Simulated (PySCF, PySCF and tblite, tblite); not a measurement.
# C7H10O: conformers and averaged spectra, part 2 of 4

PySCF and tblite. Atoms count from 0. The steps go on from the part before.

### Step 6. Shieldings, conformer 2: KT2/pcSseg-1 in dichloromethane

Job settings and geometry (Å):

```
{"job": {"xc": "KT2", "basis": "pcSseg-1", "solvent": "dichloromethane", "kind": "nmr", "pop": false}, "charge": 0, "multiplicity": 1}
O      2.916696     0.743190     0.823201
C      1.963494     0.060191     1.102569
C      0.785645    -0.140182     0.258222
C     -0.329883    -1.060619     0.711266
C     -1.567311    -0.609380    -0.078043
C     -1.351959     0.881288    -0.373983
C      0.146722     1.053629    -0.448933
C      0.928687     0.071028    -1.237288
H      1.915816    -0.480526     2.071091
H     -0.097600    -2.111193     0.530196
H     -0.490079    -0.928542     1.783679
H     -1.639811    -1.168298    -1.011032
H     -2.486352    -0.781796     0.479896
H     -1.743811     1.495164     0.439278
H     -1.846201     1.185948    -1.297254
H      0.555975     2.041929    -0.297970
H      0.421947    -0.618870    -1.892601
H      1.909266     0.373359    -1.573950
```

The program printed:

```text
coarse grid: 14888 points
cycle   1  E = -353.6550260969  dE =  1.122e+00  |g| = 9.068e-01  |ddm| = 3.914e+00
cycle   2  E = -352.9174853236  dE =  7.375e-01  |g| = 2.021e+00  |ddm| = 3.787e+00
cycle   3  E = -353.8026763033  dE = -8.852e-01  |g| = 3.186e-01  |ddm| = 3.252e+00
cycle   4  E = -353.8241533035  dE = -2.148e-02  |g| = 1.324e-01  |ddm| = 4.706e-01
cycle   5  E = -353.8280830766  dE = -3.930e-03  |g| = 3.561e-02  |ddm| = 1.899e-01
cycle   6  E = -353.8283647740  dE = -2.817e-04  |g| = 1.132e-02  |ddm| = 5.365e-02
cycle   7  E = -353.8283959850  dE = -3.121e-05  |g| = 2.667e-03  |ddm| = 1.317e-02
cycle   8  E = -353.8283974697  dE = -1.485e-06  |g| = 1.033e-03  |ddm| = 3.610e-03
final grid: 143384 points
cycle   9  E = -353.8685191459  dE = -3.194e-04  |g| = 1.484e-02  |ddm| = 7.977e-02
cycle  10  E = -353.8684445164  dE =  7.463e-05  |g| = 2.219e-02  |ddm| = 3.677e-02
cycle  11  E = -353.8685685383  dE = -1.240e-04  |g| = 5.362e-03  |ddm| = 2.795e-02
cycle  12  E = -353.8685739967  dE = -5.458e-06  |g| = 1.495e-03  |ddm| = 7.273e-03
cycle  13  E = -353.8685743998  dE = -4.031e-07  |g| = 4.238e-04  |ddm| = 1.537e-03
cycle  14  E = -353.8685744402  dE = -4.038e-08  |g| = 8.848e-05  |ddm| = 3.981e-04
cycle  15  E = -353.8685744420  dE = -1.791e-09  |g| = 3.649e-05  |ddm| = 1.127e-04
cycle  16  E = -353.8685744423  dE = -3.272e-10  |g| = 4.000e-06  |ddm| = 3.736e-05
converged SCF energy = -353.8685744423

GIAO shielding tensors (ppm)
atom      isotropic    diamagn.    paramagn.     s11        s22        s33       span
  0 O     -228.055     400.872    -628.927   -727.519   -324.326    367.679   1095.198
  1 C      -13.390     244.106    -257.496    -98.085    -28.110     86.025    184.110
  2 C      142.090     261.894    -119.804     97.962    132.589    195.719     97.756
  3 C      154.460     246.225     -91.765    130.076    162.700    170.606     40.530
  4 C      160.540     250.288     -89.748    131.372    169.883    180.365     48.993
  5 C      153.519     247.552     -94.033    129.080    161.232    170.246     41.166
  6 C      141.435     252.569    -111.134     94.459    154.830    175.016     80.556
  7 C      162.769     253.052     -90.284    148.817    164.667    174.823     26.007
  8 H       21.137      28.192      -7.055     17.869     18.889     26.653      8.783
  9 H       29.411      29.904      -0.493     25.309     26.599     36.325     11.016
 10 H       29.275      31.084      -1.809     24.753     26.547     36.525     11.772
 11 H       29.977      31.092      -1.115     26.370     26.702     36.860     10.489
 12 H       29.655      29.244       0.412     24.725     27.055     37.186     12.461
 13 H       29.545      30.406      -0.861     24.665     27.109     36.860     12.195
 14 H       29.584      29.162       0.422     24.868     26.901     36.982     12.113
 15 H       29.412      33.028      -3.615     23.486     27.558     37.193     13.707
 16 H       30.542      32.240      -1.698     23.967     30.354     37.307     13.340
 17 H       30.013      32.355      -2.341     24.924     26.485     38.631     13.707
```

Wall time 42 s (1 thread of AMD EPYC, shared host); peak memory 0.77 GiB.

In short: HOMO -5.94 eV, LUMO -1.72 eV; dipole 3.97 D.

### Step 7. Single-point energy, conformer 2: PBE0/def2-SVP in dichloromethane

Changed since step 6:

```diff
@@ -1,2 +1,2 @@
-{"job": {"xc": "KT2", "basis": "pcSseg-1", "solvent": "dichloromethane", "kind": "nmr", "pop": false}, "charge": 0, "multiplicity": 1}
+{"job": {"xc": "PBE0", "basis": "def2-SVP", "solvent": "dichloromethane", "kind": "sp"}, "charge": 0, "multiplicity": 1}
 O      2.916696     0.743190     0.823201
```

The program printed:

```text
coarse grid: 14888 points
cycle   1  E = -347.1362314360  dE =  1.296e+00  |g| = 7.426e-01  |ddm| = 4.574e+00
cycle   2  E = -346.8703712210  dE =  2.659e-01  |g| = 1.384e+00  |ddm| = 2.770e+00
cycle   3  E = -347.2481501955  dE = -3.778e-01  |g| = 1.280e-01  |ddm| = 2.054e+00
cycle   4  E = -347.2516331731  dE = -3.483e-03  |g| = 5.731e-02  |ddm| = 2.297e-01
cycle   5  E = -347.2524068728  dE = -7.737e-04  |g| = 1.101e-02  |ddm| = 8.328e-02
cycle   6  E = -347.2524340653  dE = -2.719e-05  |g| = 3.300e-03  |ddm| = 1.662e-02
cycle   7  E = -347.2524363992  dE = -2.334e-06  |g| = 8.241e-04  |ddm| = 4.573e-03
final grid: 143384 points
cycle   8  E = -347.3108017493  dE = -3.616e-05  |g| = 1.166e-02  |ddm| = 5.565e-02
cycle   9  E = -347.3107452266  dE =  5.652e-05  |g| = 2.038e-02  |ddm| = 3.753e-02
cycle  10  E = -347.3108322249  dE = -8.700e-05  |g| = 2.116e-03  |ddm| = 2.504e-02
cycle  11  E = -347.3108332049  dE = -9.800e-07  |g| = 2.742e-04  |ddm| = 2.446e-03
cycle  12  E = -347.3108332200  dE = -1.508e-08  |g| = 1.024e-04  |ddm| = 5.069e-04
cycle  13  E = -347.3108332224  dE = -2.413e-09  |g| = 2.419e-05  |ddm| = 1.364e-04
cycle  14  E = -347.3108332225  dE = -1.348e-10  |g| = 6.758e-06  |ddm| = 3.644e-05
converged SCF energy = -347.3108332225
```

It took 19 s on 1 thread of AMD EPYC, shared host; peak memory 0.65 GiB.

In short: HOMO -7.24 eV, LUMO -0.54 eV; dipole 3.81 D.

### Step 8. Shieldings, conformer 3: KT2/pcSseg-1 in dichloromethane

Job settings and geometry (Å):

```
{"job": {"xc": "KT2", "basis": "pcSseg-1", "solvent": "dichloromethane", "kind": "nmr", "pop": false}, "charge": 0, "multiplicity": 1}
O      2.165945    -1.942223     0.811541
C      1.913894    -0.766393     0.747607
C      0.811126    -0.167463    -0.003244
C     -0.157241    -1.071174    -0.747328
C     -1.534027    -0.725497    -0.165620
C     -1.450831     0.754270     0.241456
C      0.006270     0.983049     0.596157
C      0.952994     1.250362    -0.514996
H      2.531693    -0.020534     1.291871
H     -0.124349    -0.874875    -1.820452
H      0.105404    -2.115266    -0.581293
H     -2.340566    -0.912509    -0.872926
H     -1.712429    -1.333583     0.722233
H     -2.104980     0.974962     1.083631
H     -1.742348     1.396724    -0.591925
H      0.240190     1.351097     1.584576
H      0.556558     1.454186    -1.498349
H      1.873938     1.771184    -0.294596
```

The program printed:

```text
coarse grid: 14888 points
cycle   1  E = -353.6544904453  dE =  1.114e+00  |g| = 9.027e-01  |ddm| = 3.887e+00
cycle   2  E = -352.9200930379  dE =  7.344e-01  |g| = 2.017e+00  |ddm| = 3.943e+00
cycle   3  E = -353.7996476732  dE = -8.796e-01  |g| = 3.256e-01  |ddm| = 3.418e+00
cycle   4  E = -353.8224707939  dE = -2.282e-02  |g| = 1.301e-01  |ddm| = 4.772e-01
cycle   5  E = -353.8262815672  dE = -3.811e-03  |g| = 3.587e-02  |ddm| = 1.777e-01
cycle   6  E = -353.8265698876  dE = -2.883e-04  |g| = 1.056e-02  |ddm| = 5.151e-02
cycle   7  E = -353.8265964884  dE = -2.660e-05  |g| = 2.604e-03  |ddm| = 1.249e-02
cycle   8  E = -353.8265978924  dE = -1.404e-06  |g| = 1.006e-03  |ddm| = 3.500e-03
final grid: 143384 points
cycle   9  E = -353.8662892086  dE = -3.171e-04  |g| = 1.463e-02  |ddm| = 7.612e-02
cycle  10  E = -353.8662192106  dE =  7.000e-05  |g| = 2.160e-02  |ddm| = 3.522e-02
cycle  11  E = -353.8663375814  dE = -1.184e-04  |g| = 5.105e-03  |ddm| = 2.632e-02
cycle  12  E = -353.8663425461  dE = -4.965e-06  |g| = 1.450e-03  |ddm| = 7.043e-03
cycle  13  E = -353.8663429262  dE = -3.801e-07  |g| = 4.195e-04  |ddm| = 1.533e-03
cycle  14  E = -353.8663429656  dE = -3.943e-08  |g| = 7.816e-05  |ddm| = 3.664e-04
cycle  15  E = -353.8663429670  dE = -1.362e-09  |g| = 3.270e-05  |ddm| = 9.736e-05
cycle  16  E = -353.8663429673  dE = -2.578e-10  |g| = 4.497e-06  |ddm| = 3.305e-05
converged SCF energy = -353.8663429673

GIAO shielding tensors (ppm)
atom      isotropic    diamagn.    paramagn.     s11        s22        s33       span
  0 O     -222.172     401.599    -623.771   -667.608   -344.333    345.425   1013.033
  1 C       -7.617     244.064    -251.681   -101.848     -1.035     80.032    181.880
  2 C      133.344     260.530    -127.186     61.474    130.672    207.885    146.411
  3 C      155.448     246.741     -91.293    132.659    159.579    174.105     41.446
  4 C      148.040     249.115    -101.075    105.773    163.424    174.924     69.151
  5 C      149.917     248.006     -98.089    125.708    149.706    174.337     48.630
  6 C      149.419     252.406    -102.987    100.059    158.588    189.609     89.549
  7 C      151.196     252.830    -101.634    130.275    152.166    171.147     40.872
  8 H       22.708      28.386      -5.678     19.537     19.747     28.841      9.304
  9 H       30.450      30.530      -0.080     25.338     28.496     37.517     12.179
 10 H       28.683      31.805      -3.122     24.161     26.845     35.043     10.883
 11 H       29.677      29.366       0.311     24.168     27.219     37.643     13.475
 12 H       29.589      31.147      -1.558     24.119     28.795     35.853     11.733
 13 H       29.180      29.758      -0.578     24.501     27.043     35.996     11.495
 14 H       30.052      29.981       0.072     24.800     28.489     36.868     12.068
 15 H       29.290      32.755      -3.465     23.062     26.895     37.914     14.852
 16 H       30.624      31.797      -1.173     25.103     29.696     37.072     11.969
 17 H       29.579      31.607      -2.028     24.316     25.519     38.901     14.584
```

Wall time 40 s (1 thread of AMD EPYC, shared host); peak memory 0.79 GiB.

Key values: HOMO -5.95 eV, LUMO -1.56 eV; dipole 4.07 D.

### Step 9. Single-point energy, conformer 3: PBE0/def2-SVP in dichloromethane

Changed since step 8:

```diff
@@ -1,2 +1,2 @@
-{"job": {"xc": "KT2", "basis": "pcSseg-1", "solvent": "dichloromethane", "kind": "nmr", "pop": false}, "charge": 0, "multiplicity": 1}
+{"job": {"xc": "PBE0", "basis": "def2-SVP", "solvent": "dichloromethane", "kind": "sp"}, "charge": 0, "multiplicity": 1}
 O      2.165945    -1.942223     0.811541
```

The program printed:

```text
coarse grid: 14888 points
cycle   1  E = -347.1346638141  dE =  1.286e+00  |g| = 7.389e-01  |ddm| = 4.526e+00
cycle   2  E = -346.8726915474  dE =  2.620e-01  |g| = 1.375e+00  |ddm| = 2.918e+00
cycle   3  E = -347.2454334293  dE = -3.727e-01  |g| = 1.292e-01  |ddm| = 2.196e+00
cycle   4  E = -347.2490274280  dE = -3.594e-03  |g| = 5.626e-02  |ddm| = 2.274e-01
cycle   5  E = -347.2497762005  dE = -7.488e-04  |g| = 1.110e-02  |ddm| = 8.014e-02
cycle   6  E = -347.2498039722  dE = -2.777e-05  |g| = 3.191e-03  |ddm| = 1.582e-02
cycle   7  E = -347.2498061510  dE = -2.179e-06  |g| = 8.191e-04  |ddm| = 4.561e-03
final grid: 143384 points
cycle   8  E = -347.3077780178  dE = -3.274e-05  |g| = 1.180e-02  |ddm| = 5.116e-02
cycle   9  E = -347.3077207775  dE =  5.724e-05  |g| = 2.053e-02  |ddm| = 3.855e-02
cycle  10  E = -347.3078091202  dE = -8.834e-05  |g| = 2.203e-03  |ddm| = 2.608e-02
cycle  11  E = -347.3078101830  dE = -1.063e-06  |g| = 2.470e-04  |ddm| = 2.491e-03
cycle  12  E = -347.3078101953  dE = -1.231e-08  |g| = 9.534e-05  |ddm| = 4.387e-04
cycle  13  E = -347.3078101974  dE = -2.078e-09  |g| = 2.380e-05  |ddm| = 1.301e-04
cycle  14  E = -347.3078101975  dE = -1.362e-10  |g| = 6.530e-06  |ddm| = 3.589e-05
converged SCF energy = -347.3078101975
```

Wall time 19 s (1 thread of AMD EPYC, shared host); peak memory 0.68 GiB.

Key values: HOMO -7.24 eV, LUMO -0.36 eV; dipole 3.94 D.

### Step 10. Shieldings, conformer 4: KT2/pcSseg-1 in dichloromethane

Job settings and geometry (Å):

```
{"job": {"xc": "KT2", "basis": "pcSseg-1", "solvent": "dichloromethane", "kind": "nmr", "pop": false}, "charge": 0, "multiplicity": 1}
O      2.856208     0.918640    -0.633944
C      1.839601     1.194364    -0.047486
C      0.751300     0.261216     0.242224
C     -0.488657     0.718235     0.989487
C     -1.648440     0.431944     0.025504
C     -1.215855    -0.804536    -0.777135
C      0.295729    -0.714062    -0.847221
C      1.075449    -1.218894     0.306303
H      1.655741     2.227080     0.315747
H     -0.609229     0.151722     1.915092
H     -0.432055     1.775690     1.247512
H     -2.592615     0.277586     0.546136
H     -1.768426     1.277812    -0.653291
H     -1.662242    -0.813383    -1.770171
H     -1.517358    -1.717836    -0.260362
H      0.769888    -0.674149    -1.816670
H      0.572933    -1.799954     1.065164
H      2.109270    -1.485160     0.141452
```

The program printed:

```text
coarse grid: 14888 points
cycle   1  E = -353.6515940815  dE =  1.115e+00  |g| = 9.060e-01  |ddm| = 3.891e+00
cycle   2  E = -352.9075562632  dE =  7.440e-01  |g| = 2.025e+00  |ddm| = 3.704e+00
cycle   3  E = -353.7976779305  dE = -8.901e-01  |g| = 3.263e-01  |ddm| = 3.185e+00
cycle   4  E = -353.8205250077  dE = -2.285e-02  |g| = 1.312e-01  |ddm| = 4.682e-01
cycle   5  E = -353.8243905349  dE = -3.866e-03  |g| = 3.660e-02  |ddm| = 1.759e-01
cycle   6  E = -353.8246894884  dE = -2.990e-04  |g| = 1.158e-02  |ddm| = 5.275e-02
cycle   7  E = -353.8247221431  dE = -3.265e-05  |g| = 2.784e-03  |ddm| = 1.323e-02
cycle   8  E = -353.8247237947  dE = -1.652e-06  |g| = 1.021e-03  |ddm| = 3.748e-03
final grid: 143384 points
cycle   9  E = -353.8649172793  dE = -3.210e-04  |g| = 1.459e-02  |ddm| = 7.724e-02
cycle  10  E = -353.8648453279  dE =  7.195e-05  |g| = 2.176e-02  |ddm| = 3.544e-02
cycle  11  E = -353.8649649840  dE = -1.197e-04  |g| = 5.197e-03  |ddm| = 2.640e-02
cycle  12  E = -353.8649701301  dE = -5.146e-06  |g| = 1.458e-03  |ddm| = 6.944e-03
cycle  13  E = -353.8649705120  dE = -3.820e-07  |g| = 4.189e-04  |ddm| = 1.413e-03
cycle  14  E = -353.8649705514  dE = -3.942e-08  |g| = 8.603e-05  |ddm| = 3.815e-04
cycle  15  E = -353.8649705531  dE = -1.658e-09  |g| = 3.639e-05  |ddm| = 1.100e-04
cycle  16  E = -353.8649705534  dE = -3.284e-10  |g| = 4.016e-06  |ddm| = 3.766e-05
converged SCF energy = -353.8649705534

GIAO shielding tensors (ppm)
atom      isotropic    diamagn.    paramagn.     s11        s22        s33       span
  0 O     -222.989     401.317    -624.306   -712.738   -315.732    359.504   1072.241
  1 C      -13.254     244.527    -257.781    -97.070    -25.675     82.982    180.052
  2 C      137.061     262.169    -125.108     88.410    132.598    190.177    101.767
  3 C      150.248     246.497     -96.249    129.680    148.118    172.945     43.265
  4 C      145.855     249.162    -103.307    101.831    161.065    174.668     72.837
  5 C      149.241     248.389     -99.148    124.960    149.475    173.289     48.329
  6 C      136.946     252.092    -115.146     77.549    156.381    176.907     99.358
  7 C      144.705     252.428    -107.722    126.622    145.172    162.322     35.700
  8 H       21.235      28.619      -7.384     17.934     19.283     26.487      8.553
  9 H       29.923      30.313      -0.390     24.939     28.300     36.531     11.592
 10 H       28.970      31.092      -2.121     24.721     26.663     35.528     10.806
 11 H       29.569      29.324       0.245     24.238     27.035     37.434     13.196
 12 H       29.403      31.056      -1.653     24.032     28.620     35.557     11.525
 13 H       29.176      29.794      -0.618     24.613     26.976     35.940     11.327
 14 H       30.105      30.085       0.020     24.921     28.528     36.865     11.944
 15 H       29.169      33.014      -3.845     23.352     27.573     36.582     13.230
 16 H       30.638      31.887      -1.249     25.142     29.543     37.229     12.087
 17 H       29.327      32.108      -2.780     24.460     25.919     37.604     13.144
```

Wall time 37 s (1 thread of AMD EPYC, shared host); peak memory 0.9 GiB.

This run: HOMO -5.95 eV, LUMO -1.71 eV; dipole 3.87 D.

### Step 11. Single-point energy, conformer 4: PBE0/def2-SVP in dichloromethane

Changed since step 10:

```diff
@@ -1,2 +1,2 @@
-{"job": {"xc": "KT2", "basis": "pcSseg-1", "solvent": "dichloromethane", "kind": "nmr", "pop": false}, "charge": 0, "multiplicity": 1}
+{"job": {"xc": "PBE0", "basis": "def2-SVP", "solvent": "dichloromethane", "kind": "sp"}, "charge": 0, "multiplicity": 1}
 O      2.856208     0.918640    -0.633944
```

The program printed:

```text
coarse grid: 14888 points
cycle   1  E = -347.1318326524  dE =  1.287e+00  |g| = 7.423e-01  |ddm| = 4.524e+00
cycle   2  E = -346.8647976773  dE =  2.670e-01  |g| = 1.385e+00  |ddm| = 2.627e+00
cycle   3  E = -347.2434289165  dE = -3.786e-01  |g| = 1.299e-01  |ddm| = 1.946e+00
cycle   4  E = -347.2470646910  dE = -3.636e-03  |g| = 5.650e-02  |ddm| = 2.236e-01
cycle   5  E = -347.2478194320  dE = -7.547e-04  |g| = 1.110e-02  |ddm| = 7.821e-02
cycle   6  E = -347.2478470835  dE = -2.765e-05  |g| = 3.344e-03  |ddm| = 1.620e-02
cycle   7  E = -347.2478494927  dE = -2.409e-06  |g| = 8.407e-04  |ddm| = 4.489e-03
final grid: 143384 points
cycle   8  E = -347.3062705453  dE = -3.700e-05  |g| = 1.180e-02  |ddm| = 5.275e-02
cycle   9  E = -347.3062131541  dE =  5.739e-05  |g| = 2.057e-02  |ddm| = 3.710e-02
cycle  10  E = -347.3063017913  dE = -8.864e-05  |g| = 2.188e-03  |ddm| = 2.445e-02
cycle  11  E = -347.3063028412  dE = -1.050e-06  |g| = 2.710e-04  |ddm| = 2.399e-03
cycle  12  E = -347.3063028559  dE = -1.463e-08  |g| = 1.079e-04  |ddm| = 4.808e-04
cycle  13  E = -347.3063028585  dE = -2.672e-09  |g| = 2.490e-05  |ddm| = 1.441e-04
cycle  14  E = -347.3063028587  dE = -1.445e-10  |g| = 6.707e-06  |ddm| = 3.847e-05
converged SCF energy = -347.3063028587
```

It took 19 s on 1 thread of AMD EPYC, shared host; peak memory 0.68 GiB.

This run: HOMO -7.23 eV, LUMO -0.53 eV; dipole 3.74 D.

[end of part 2 of 4]
